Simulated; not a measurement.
# H2 (hydrogen): BHLYP/3-21G

Aim: the electronic atomisation energy of H2 (hydrogen) at BHLYP/3-21G, from 2 runs. 

The results are computed with an electronic-structure code.

23 further runs of the same task are left out: 23 set aside as unsound or not needed.

### Step 1. The molecule

H2: 2 atoms, total charge 0, spin state singlet. As SMILES, `[H][H]`. The coordinates come from a PBE0-D4/def2-TZVP relaxation.

Bond lengths: H1–H2 0.746 Å.

### Step 2. The energy at BHLYP/3-21G

The input, input.yaml:

```yaml
crystal:
  periodic: [false, false, false]
  atoms:
    - {symbol: H, position_ang: [0.319300, -0.099200, 0.165500]}
    - {symbol: H, position_ang: [-0.319300, 0.099200, -0.165500]}
basis:
  gaussian:
    orbitals: 3-21G.json
hamiltonian:
  xc: {name: BHLYP}
accuracy: high
```

The basis set 3-21G is read from a file made from the Basis Set Exchange's data (not shown).

The run is started by

```bash
dft run input.yaml --threads 1 --pin off --max-ram 2610MiB --events-out events.jsonl --progress --plain --runs-dir runs
```

Log:

```text
Warning: RAYON_NUM_THREADS=1 ignored (pool sized by the plan → 1); use --threads N
Functional definition: BHLYP
  name "BHLYP"
  parameter a = 0.5
  exchange = (1 - a)*b88_x + a*exact_x
  correlation = lyp_c
42 factors; integrals over basis functions are off by at most 3.2e-8 eV
mean field evaluation 1: about -31.5984 eV, gradient 4.7e-1 eV
mean field evaluation 2: about -31.5753 eV, gradient 6.3e-1 eV
mean field evaluation 4: about -31.5767 eV, gradient 1.2e-2 eV
mean field evaluation 8: about -31.5767 eV, gradient 2.1e-7 eV
mean field -31.57666657 eV, -1.1604210930 hartree, gradient 9.0e-10 eV, S^2 0.000000; 0 other end points of the search recorded, 0 dependent functions left out
reference -31.57667809 eV, -1.1604215163 hartree; 1, 1 occupied and 3, 3 virtual orbitals, 42 factors
Total energy: -31.57667809 eV, -1.1604215163 hartree
```

Wall time 0.14 s (1 thread of Arm Neoverse V1, shared host).

### Step 3. The H atom

The input, job.yaml:

```yaml
crystal:
  periodic: [false, false, false]
  atoms:
    - {symbol: H, position_ang: [0.000000, 0.000000, 0.000000]}
basis:
  gaussian: {orbitals: 3-21G.json}
magnetization: {spin_polarized: true, initial_magnetization: 1}
hamiltonian: {xc: {name: BHLYP}}
accuracy: high
```

The basis set 3-21G is read from a file made from the Basis Set Exchange's data (not shown).

Run the same way, it converges to -0.49419 Eh (log not shown).

### Step 4. Summary of results

At BHLYP/3-21G:

| quantity | value |
| --- | --- |
| molecule: total energy | -1.16042 Eh |
| H atom: total energy | -0.49419 Eh |
| H atom: ⟨S²⟩ | 0.750 |
| electronic atomisation energy | 4.681 eV |

**Reading.** Taking the molecule apart into free atoms costs 4.68 eV (108 kcal/mol), before zero-point energy and without spin-orbit coupling.
